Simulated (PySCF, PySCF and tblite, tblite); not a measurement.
# C4H9Br: conformers and averaged spectra, part 2 of 4

PySCF and tblite. Atoms count from 0.

## Step 8: Shieldings, conformer 3: KT3/pcSseg-1 in chloroform

The job: settings as JSON, then the geometry in Å.

```
{"job": {"xc": "KT3", "basis": "pcSseg-1", "solvent": "chloroform", "kind": "nmr", "pop": false}, "charge": 0, "multiplicity": 1}
C     -1.524285     0.677245     0.303972
C     -0.852570    -0.582103    -0.232023
C      0.587376    -0.349941    -0.694329
C      1.502435     0.012143     0.460390
Br     3.356314     0.173855    -0.144248
H     -1.057373     1.012724     1.226814
H     -1.465875     1.481352    -0.426428
H     -2.573491     0.481736     0.511892
H     -0.865606    -1.358159     0.537011
H     -1.425071    -0.953288    -1.084509
H      0.958209    -1.261293    -1.170264
H      0.608793     0.447977    -1.440637
H      1.249920     0.975492     0.899128
H      1.500547    -0.758213     1.231064
```

The log of the run:

```text
coarse grid: 50304 points
cycle   1  E = -2743.3825426309  dE = -1.026e+00  |g| = 6.310e-01  |ddm| = 3.205e+00
cycle   2  E = -2743.3162566434  dE =  6.629e-02  |g| = 6.762e-01  |ddm| = 1.121e+00
cycle   3  E = -2743.4363702693  dE = -1.201e-01  |g| = 1.786e-01  |ddm| = 8.215e-01
cycle   4  E = -2743.4441040164  dE = -7.734e-03  |g| = 6.452e-02  |ddm| = 2.268e-01
cycle   5  E = -2743.4451117952  dE = -1.008e-03  |g| = 1.081e-02  |ddm| = 6.962e-02
cycle   6  E = -2743.4451356927  dE = -2.390e-05  |g| = 3.900e-03  |ddm| = 1.206e-02
cycle   7  E = -2743.4451388939  dE = -3.201e-06  |g| = 7.057e-04  |ddm| = 3.527e-03
final grid: 106256 points
cycle   8  E = -2743.4452011087  dE =  9.158e-08  |g| = 1.081e-03  |ddm| = 2.333e-03
cycle   9  E = -2743.4452005086  dE =  6.001e-07  |g| = 1.847e-03  |ddm| = 2.519e-03
cycle  10  E = -2743.4452014142  dE = -9.055e-07  |g| = 1.719e-04  |ddm| = 1.628e-03
cycle  11  E = -2743.4452014198  dE = -5.600e-09  |g| = 2.717e-05  |ddm| = 1.497e-04
cycle  12  E = -2743.4452014200  dE = -2.055e-10  |g| = 2.639e-06  |ddm| = 2.912e-05
converged SCF energy = -2743.4452014200

GIAO shielding tensors (ppm)
atom      isotropic    diamagn.    paramagn.     s11        s22        s33       span
  0 C      169.392     247.742     -78.350    154.435    169.252    184.489     30.054
  1 C      156.315     247.260     -90.945    148.492    152.386    168.068     19.576
  2 C      142.850     248.124    -105.274    123.070    136.803    168.676     45.606
  3 C      137.840     246.185    -108.345    102.849    139.827    170.844     67.994
  4 Br    2295.593    3125.763    -830.170   1807.047   2036.632   3043.101   1236.054
  5 H       30.646      31.213      -0.567     25.905     30.728     35.305      9.400
  6 H       31.019      30.586       0.433     27.271     29.306     36.480      9.209
  7 H       30.586      28.834       1.752     26.213     27.856     37.689     11.476
  8 H       30.273      31.402      -1.129     26.095     29.575     35.149      9.054
  9 H       29.908      30.383      -0.476     24.628     28.860     36.235     11.606
 10 H       29.626      30.561      -0.935     24.177     31.423     33.278      9.100
 11 H       29.924      31.350      -1.426     25.587     31.025     33.159      7.572
 12 H       27.807      29.970      -2.164     20.135     28.225     35.060     14.925
 13 H       28.252      29.465      -1.213     21.242     28.855     34.660     13.418
```

It took 13 s on 1 thread of Arm Neoverse V1, shared host; peak memory 0.88 GiB.

Key values: HOMO -6.63 eV, LUMO -0.88 eV; dipole 2.66 D.

## Step 9: Single-point energy, conformer 3: B3LYP/def2-SVP in chloroform

Changed since step 8:

```diff
@@ -1,2 +1,2 @@
-{"job": {"xc": "KT3", "basis": "pcSseg-1", "solvent": "chloroform", "kind": "nmr", "pop": false}, "charge": 0, "multiplicity": 1}
+{"job": {"xc": "B3LYP", "basis": "def2-SVP", "solvent": "chloroform", "kind": "sp"}, "charge": 0, "multiplicity": 1}
 C     -1.524285     0.677245     0.303972
```

The log of the run:

```text
coarse grid: 50304 points
cycle   1  E = -2731.5773089568  dE = -8.620e-01  |g| = 3.484e-01  |ddm| = 3.596e+00
cycle   2  E = -2731.5708458257  dE =  6.463e-03  |g| = 3.860e-01  |ddm| = 8.040e-01
cycle   3  E = -2731.6110594151  dE = -4.021e-02  |g| = 3.396e-02  |ddm| = 4.091e-01
cycle   4  E = -2731.6113293786  dE = -2.700e-04  |g| = 1.214e-02  |ddm| = 6.233e-02
cycle   5  E = -2731.6113610734  dE = -3.169e-05  |g| = 5.313e-03  |ddm| = 1.969e-02
cycle   6  E = -2731.6113664354  dE = -5.362e-06  |g| = 1.113e-03  |ddm| = 5.135e-03
final grid: 106256 points
cycle   7  E = -2731.6114046933  dE =  2.233e-07  |g| = 1.494e-03  |ddm| = 3.029e-03
cycle   8  E = -2731.6114039927  dE =  7.007e-07  |g| = 2.185e-03  |ddm| = 3.477e-03
cycle   9  E = -2731.6114052783  dE = -1.286e-06  |g| = 1.416e-04  |ddm| = 2.153e-03
cycle  10  E = -2731.6114052810  dE = -2.697e-09  |g| = 9.149e-06  |ddm| = 1.476e-04
cycle  11  E = -2731.6114052810  dE = -1.774e-11  |g| = 3.514e-06  |ddm| = 1.309e-05
converged SCF energy = -2731.6114052810
```

It took 6.7 s on 1 thread of Arm Neoverse V1, shared host; peak memory 0.7 GiB.

In short: HOMO -7.42 eV, LUMO 0.17 eV; dipole 2.55 D.

## Step 10: Shieldings, conformer 4: KT3/pcSseg-1 in chloroform

The job: settings as JSON, then the geometry in Å.

```
{"job": {"xc": "KT3", "basis": "pcSseg-1", "solvent": "chloroform", "kind": "nmr", "pop": false}, "charge": 0, "multiplicity": 1}
C     -1.489246     0.362908     0.652889
C     -0.802470    -0.304035    -0.533465
C      0.613175    -0.788896    -0.219922
C      1.592383     0.324321     0.104145
Br     1.847710     1.534741    -1.412386
H     -1.476357    -0.291805     1.522386
H     -1.005551     1.300261     0.917080
H     -2.524881     0.583553     0.406664
H     -1.393514    -1.166847    -0.848108
H     -0.767830     0.393329    -1.373229
H      0.584895    -1.460267     0.643790
H      0.990976    -1.358314    -1.072938
H      1.249809     0.944492     0.930059
H      2.580223    -0.073915     0.333087
```

The log of the run:

```text
coarse grid: 50304 points
cycle   1  E = -2743.3824172053  dE = -1.022e+00  |g| = 6.323e-01  |ddm| = 3.196e+00
cycle   2  E = -2743.3175747609  dE =  6.484e-02  |g| = 6.743e-01  |ddm| = 1.123e+00
cycle   3  E = -2743.4370190159  dE = -1.194e-01  |g| = 1.761e-01  |ddm| = 8.126e-01
cycle   4  E = -2743.4445146126  dE = -7.496e-03  |g| = 5.966e-02  |ddm| = 2.106e-01
cycle   5  E = -2743.4453985105  dE = -8.839e-04  |g| = 1.211e-02  |ddm| = 6.553e-02
cycle   6  E = -2743.4454302692  dE = -3.176e-05  |g| = 3.165e-03  |ddm| = 1.193e-02
cycle   7  E = -2743.4454324082  dE = -2.139e-06  |g| = 7.526e-04  |ddm| = 2.975e-03
final grid: 106256 points
cycle   8  E = -2743.4453843421  dE =  5.072e-08  |g| = 1.109e-03  |ddm| = 3.045e-03
cycle   9  E = -2743.4453838436  dE =  4.985e-07  |g| = 1.762e-03  |ddm| = 2.299e-03
cycle  10  E = -2743.4453846467  dE = -8.031e-07  |g| = 1.938e-04  |ddm| = 1.483e-03
cycle  11  E = -2743.4453846541  dE = -7.338e-09  |g| = 2.340e-05  |ddm| = 1.735e-04
cycle  12  E = -2743.4453846542  dE = -1.660e-10  |g| = 3.273e-06  |ddm| = 2.375e-05
converged SCF energy = -2743.4453846542

GIAO shielding tensors (ppm)
atom      isotropic    diamagn.    paramagn.     s11        s22        s33       span
  0 C      171.378     247.513     -76.135    155.491    171.989    186.653     31.162
  1 C      161.203     247.252     -86.049    152.019    161.000    170.592     18.574
  2 C      145.694     247.695    -102.000    136.214    143.553    157.316     21.102
  3 C      138.294     246.672    -108.378     97.069    140.765    177.048     79.979
  4 Br    2375.772    3127.334    -751.561   1883.740   2208.726   3034.851   1151.111
  5 H       31.229      30.448       0.780     27.206     28.774     37.706     10.500
  6 H       30.545      30.947      -0.402     25.457     31.114     35.063      9.606
  7 H       30.610      28.800       1.810     26.265     27.774     37.791     11.526
  8 H       30.220      30.431      -0.211     24.737     28.939     36.985     12.248
  9 H       29.646      30.897      -1.251     24.664     30.861     33.413      8.748
 10 H       29.926      31.035      -1.109     25.286     28.091     36.402     11.116
 11 H       29.744      30.326      -0.582     25.045     28.954     35.233     10.187
 12 H       27.758      30.229      -2.471     22.219     26.773     34.283     12.064
 13 H       27.777      28.403      -0.627     20.269     27.250     35.811     15.542
```

Wall time 13 s (1 thread of Arm Neoverse V1, shared host); peak memory 0.88 GiB.

Key values: HOMO -6.63 eV, LUMO -0.79 eV; dipole 2.42 D.

## Step 11: Single-point energy, conformer 4: B3LYP/def2-SVP in chloroform

Changed since step 10:

```diff
@@ -1,2 +1,2 @@
-{"job": {"xc": "KT3", "basis": "pcSseg-1", "solvent": "chloroform", "kind": "nmr", "pop": false}, "charge": 0, "multiplicity": 1}
+{"job": {"xc": "B3LYP", "basis": "def2-SVP", "solvent": "chloroform", "kind": "sp"}, "charge": 0, "multiplicity": 1}
 C     -1.489246     0.362908     0.652889
```

The log of the run:

```text
coarse grid: 50304 points
cycle   1  E = -2731.5768397052  dE = -8.567e-01  |g| = 3.513e-01  |ddm| = 3.603e+00
cycle   2  E = -2731.5704082637  dE =  6.431e-03  |g| = 3.886e-01  |ddm| = 8.183e-01
cycle   3  E = -2731.6112188207  dE = -4.081e-02  |g| = 3.435e-02  |ddm| = 4.193e-01
cycle   4  E = -2731.6114897248  dE = -2.709e-04  |g| = 1.023e-02  |ddm| = 5.600e-02
cycle   5  E = -2731.6115111845  dE = -2.146e-05  |g| = 5.566e-03  |ddm| = 1.768e-02
cycle   6  E = -2731.6115176721  dE = -6.488e-06  |g| = 9.546e-04  |ddm| = 5.388e-03
final grid: 106256 points
cycle   7  E = -2731.6114708336  dE =  1.176e-07  |g| = 1.261e-03  |ddm| = 3.416e-03
cycle   8  E = -2731.6114703364  dE =  4.972e-07  |g| = 1.849e-03  |ddm| = 2.899e-03
cycle   9  E = -2731.6114712517  dE = -9.153e-07  |g| = 1.085e-04  |ddm| = 1.790e-03
cycle  10  E = -2731.6114712535  dE = -1.776e-09  |g| = 1.099e-05  |ddm| = 1.179e-04
cycle  11  E = -2731.6114712536  dE = -2.956e-11  |g| = 2.871e-06  |ddm| = 1.374e-05
converged SCF energy = -2731.6114712536
```

Wall time 6.7 s (1 thread of Arm Neoverse V1, shared host); peak memory 0.71 GiB.

In short: HOMO -7.42 eV, LUMO 0.29 eV; dipole 2.33 D.

## Step 12: Shieldings, conformer 5: KT3/pcSseg-1 in chloroform

The job: settings as JSON, then the geometry in Å.

```
{"job": {"xc": "KT3", "basis": "pcSseg-1", "solvent": "chloroform", "kind": "nmr", "pop": false}, "charge": 0, "multiplicity": 1}
C      1.528255     0.555798     0.183909
C      0.734672    -0.505049    -0.569690
C     -0.622703    -0.828939     0.057832
C     -1.616984     0.322158     0.028939
Br    -1.439553     1.533634     1.557895
H      1.060898     1.533491     0.106342
H      1.610398     0.297279     1.237290
H      2.531486     0.632587    -0.229062
H      0.583047    -0.181818    -1.603092
H      1.316527    -1.429404    -0.598248
H     -1.068895    -1.656993    -0.501571
H     -0.479890    -1.168185     1.086400
H     -1.495797     0.937188    -0.862038
H     -2.642139    -0.042220     0.082927
```

The log of the run:

```text
coarse grid: 50304 points
cycle   1  E = -2743.3784747285  dE = -1.024e+00  |g| = 6.329e-01  |ddm| = 3.202e+00
cycle   2  E = -2743.3130511130  dE =  6.542e-02  |g| = 6.764e-01  |ddm| = 1.132e+00
cycle   3  E = -2743.4332903297  dE = -1.202e-01  |g| = 1.767e-01  |ddm| = 8.121e-01
cycle   4  E = -2743.4408018705  dE = -7.512e-03  |g| = 6.008e-02  |ddm| = 2.048e-01
cycle   5  E = -2743.4416992897  dE = -8.974e-04  |g| = 1.236e-02  |ddm| = 6.464e-02
cycle   6  E = -2743.4417329110  dE = -3.362e-05  |g| = 3.157e-03  |ddm| = 1.232e-02
cycle   7  E = -2743.4417350897  dE = -2.179e-06  |g| = 7.528e-04  |ddm| = 2.880e-03
final grid: 106256 points
cycle   8  E = -2743.4416816660  dE =  4.809e-08  |g| = 1.080e-03  |ddm| = 2.793e-03
cycle   9  E = -2743.4416812004  dE =  4.657e-07  |g| = 1.715e-03  |ddm| = 2.236e-03
cycle  10  E = -2743.4416819551  dE = -7.548e-07  |g| = 1.821e-04  |ddm| = 1.436e-03
cycle  11  E = -2743.4416819621  dE = -6.958e-09  |g| = 2.384e-05  |ddm| = 1.605e-04
cycle  12  E = -2743.4416819623  dE = -1.487e-10  |g| = 2.951e-06  |ddm| = 2.462e-05
converged SCF energy = -2743.4416819623

GIAO shielding tensors (ppm)
atom      isotropic    diamagn.    paramagn.     s11        s22        s33       span
  0 C      166.836     247.086     -80.250    157.385    167.285    175.838     18.453
  1 C      153.746     246.818     -93.072    147.297    148.178    165.763     18.466
  2 C      144.670     247.633    -102.963    132.814    145.177    156.018     23.204
  3 C      137.168     245.982    -108.814    105.503    145.022    160.980     55.477
  4 Br    2215.221    3127.775    -912.554   1674.699   2004.898   2966.065   1291.366
  5 H       30.043      30.704      -0.661     24.802     31.462     33.867      9.065
  6 H       30.795      30.368       0.427     27.004     30.223     35.159      8.154
  7 H       30.528      28.747       1.781     26.051     27.897     37.635     11.583
  8 H       30.197      31.063      -0.866     26.308     28.560     35.722      9.415
  9 H       29.882      30.227      -0.345     24.670     28.368     36.609     11.939
 10 H       29.309      30.044      -0.735     23.889     28.294     35.743     11.854
 11 H       29.963      30.910      -0.946     26.043     29.931     33.916      7.872
 12 H       28.221      29.753      -1.532     22.611     27.343     34.710     12.100
 13 H       27.627      28.314      -0.687     20.216     27.350     35.316     15.099
```

Run time: 13 s. Hardware: 1 thread of Arm Neoverse V1, shared host; peak memory 0.89 GiB.

Key values: HOMO -6.50 eV, LUMO -0.86 eV; dipole 2.48 D.

## Step 13: Single-point energy, conformer 5: B3LYP/def2-SVP in chloroform

Changed since step 12:

```diff
@@ -1,2 +1,2 @@
-{"job": {"xc": "KT3", "basis": "pcSseg-1", "solvent": "chloroform", "kind": "nmr", "pop": false}, "charge": 0, "multiplicity": 1}
+{"job": {"xc": "B3LYP", "basis": "def2-SVP", "solvent": "chloroform", "kind": "sp"}, "charge": 0, "multiplicity": 1}
 C      1.528255     0.555798     0.183909
```

The log of the run:

```text
coarse grid: 50304 points
cycle   1  E = -2731.5728442734  dE = -8.590e-01  |g| = 3.529e-01  |ddm| = 3.605e+00
cycle   2  E = -2731.5661721478  dE =  6.672e-03  |g| = 3.914e-01  |ddm| = 8.276e-01
cycle   3  E = -2731.6075952303  dE = -4.142e-02  |g| = 3.430e-02  |ddm| = 4.209e-01
cycle   4  E = -2731.6078619501  dE = -2.667e-04  |g| = 1.018e-02  |ddm| = 5.330e-02
cycle   5  E = -2731.6078832022  dE = -2.125e-05  |g| = 5.481e-03  |ddm| = 1.694e-02
cycle   6  E = -2731.6078896085  dE = -6.406e-06  |g| = 9.840e-04  |ddm| = 5.376e-03
final grid: 106256 points
cycle   7  E = -2731.6078370864  dE =  1.472e-07  |g| = 1.345e-03  |ddm| = 3.474e-03
cycle   8  E = -2731.6078365129  dE =  5.735e-07  |g| = 1.985e-03  |ddm| = 3.103e-03
cycle   9  E = -2731.6078375658  dE = -1.053e-06  |g| = 1.119e-04  |ddm| = 1.905e-03
cycle  10  E = -2731.6078375678  dE = -2.060e-09  |g| = 1.206e-05  |ddm| = 1.203e-04
cycle  11  E = -2731.6078375679  dE = -2.410e-11  |g| = 2.713e-06  |ddm| = 1.450e-05
converged SCF energy = -2731.6078375679
```

Wall time 6.8 s (1 thread of Arm Neoverse V1, shared host); peak memory 0.71 GiB.

This run: HOMO -7.29 eV, LUMO 0.20 eV; dipole 2.38 D.

## Step 14: Couplings, conformer 1: B3LYP/6-31G*+pcJ-1

The job: settings as JSON, then the geometry in Å.

```
{"job": {"xc": "B3LYP", "basis": {"default": "6-31G*", "H": "pcJ-1"}, "nuclei": ["H", "F", "P", "Si", "B"], "kind": "j"}, "charge": 0, "multiplicity": 1}
C     -1.951933    -0.164920    -0.000136
C     -0.494711    -0.566701    -0.185967
C      0.453442     0.572116     0.181864
C      1.914093     0.195865     0.022344
Br     2.381107    -0.119411    -1.852023
H     -2.608884    -0.989576    -0.264464
H     -2.145666     0.111209     1.034404
H     -2.197146     0.684683    -0.633478
H     -0.273879    -1.437058     0.437510
H     -0.330556    -0.851721    -1.227419
H      0.230565     1.446387    -0.434710
H      0.296619     0.853034     1.227722
H      2.574754     0.993383     0.360136
H      2.151517    -0.727764     0.549219
```

The log of the run:

```text
coarse grid: 50304 points
cycle   1  E = -2731.7006788840  dE = -8.150e-01  |g| = 3.905e-01  |ddm| = 2.908e+00
cycle   2  E = -2731.6905547398  dE =  1.012e-02  |g| = 4.388e-01  |ddm| = 8.126e-01
cycle   3  E = -2731.7426795842  dE = -5.212e-02  |g| = 4.051e-02  |ddm| = 4.290e-01
cycle   4  E = -2731.7430477735  dE = -3.682e-04  |g| = 1.031e-02  |ddm| = 5.760e-02
cycle   5  E = -2731.7430733499  dE = -2.558e-05  |g| = 4.826e-03  |ddm| = 1.561e-02
cycle   6  E = -2731.7430775795  dE = -4.230e-06  |g| = 8.058e-04  |ddm| = 3.697e-03
final grid: 106256 points
cycle   7  E = -2731.7430614347  dE =  1.020e-07  |g| = 1.119e-03  |ddm| = 2.686e-03
cycle   8  E = -2731.7430610096  dE =  4.251e-07  |g| = 1.704e-03  |ddm| = 3.042e-03
cycle   9  E = -2731.7430617714  dE = -7.618e-07  |g| = 1.116e-04  |ddm| = 1.775e-03
cycle  10  E = -2731.7430617745  dE = -3.150e-09  |g| = 1.679e-05  |ddm| = 1.092e-04
cycle  11  E = -2731.7430617746  dE = -6.366e-11  |g| = 1.965e-06  |ddm| = 1.917e-05
converged SCF energy = -2731.7430617746

Indirect spin-spin couplings (Hz)
  i      j    bonds     total        FC       PSO       DSO        SD
  5 H    6 H    2    -13.759   -13.264     2.225    -2.720         -
  5 H    7 H    2    -14.070   -13.593     2.215    -2.693         -
  5 H    8 H    3      3.723     3.741     0.352    -0.369         -
  5 H    9 H    3      3.974     3.869     0.328    -0.222         -
  5 H   10 H    4     -0.538    -0.221     1.044    -1.362         -
  5 H   11 H    4     -0.592    -0.209     1.057    -1.440         -
  5 H   13 H    5     -0.216    -0.115     0.602    -0.703         -
  6 H    7 H    2    -13.110   -12.657     2.161    -2.615         -
  6 H    8 H    3      4.088     4.116     0.398    -0.426         -
  6 H    9 H    3     14.867    15.598     1.924    -2.655         -
  6 H   10 H    4     -0.212    -0.237     0.334    -0.309         -
  6 H   11 H    4      0.255    -0.248    -0.915     1.417         -
  7 H    8 H    3     14.430    15.249     1.939    -2.758         -
  7 H    9 H    3      4.385     4.243     0.336    -0.194         -
  7 H   10 H    4      0.377    -0.258    -0.962     1.597         -
  7 H   11 H    4     -0.289    -0.234     0.381    -0.436         -
  7 H   12 H    5     -0.254    -0.093     0.635    -0.796         -
  8 H    9 H    2    -12.874   -12.972     1.749    -1.651         -
  8 H   10 H    3     12.689    13.352     1.871    -2.534         -
  8 H   11 H    3      4.183     4.050     0.287    -0.155         -
  8 H   12 H    4     -0.504    -0.228     0.957    -1.234         -
  8 H   13 H    4      0.602    -0.309    -1.062     1.973         -
  9 H   10 H    3      4.140     3.740     0.227     0.172         -
  9 H   11 H    3     12.592    13.238     1.862    -2.508         -
  9 H   12 H    4     -1.123    -0.595     1.075    -1.602         -
 10 H   11 H    2    -14.532   -14.574     1.763    -1.720         -
 10 H   12 H    3      3.680     3.269     0.324     0.088         -
 10 H   13 H    3     13.487    14.104     1.809    -2.426         -
 11 H   12 H    3      3.965     3.549     0.198     0.217         -
 11 H   13 H    3      2.179     1.885     0.443    -0.149         -
 12 H   13 H    2    -10.282   -10.704     1.930    -1.508         -
```

Wall time 23 s (1 thread of Arm Neoverse V1, shared host); peak memory 0.86 GiB.

This run: HOMO -7.42 eV, LUMO 0.02 eV; dipole 2.09 D.

(Part 2 of 4 ends here.)
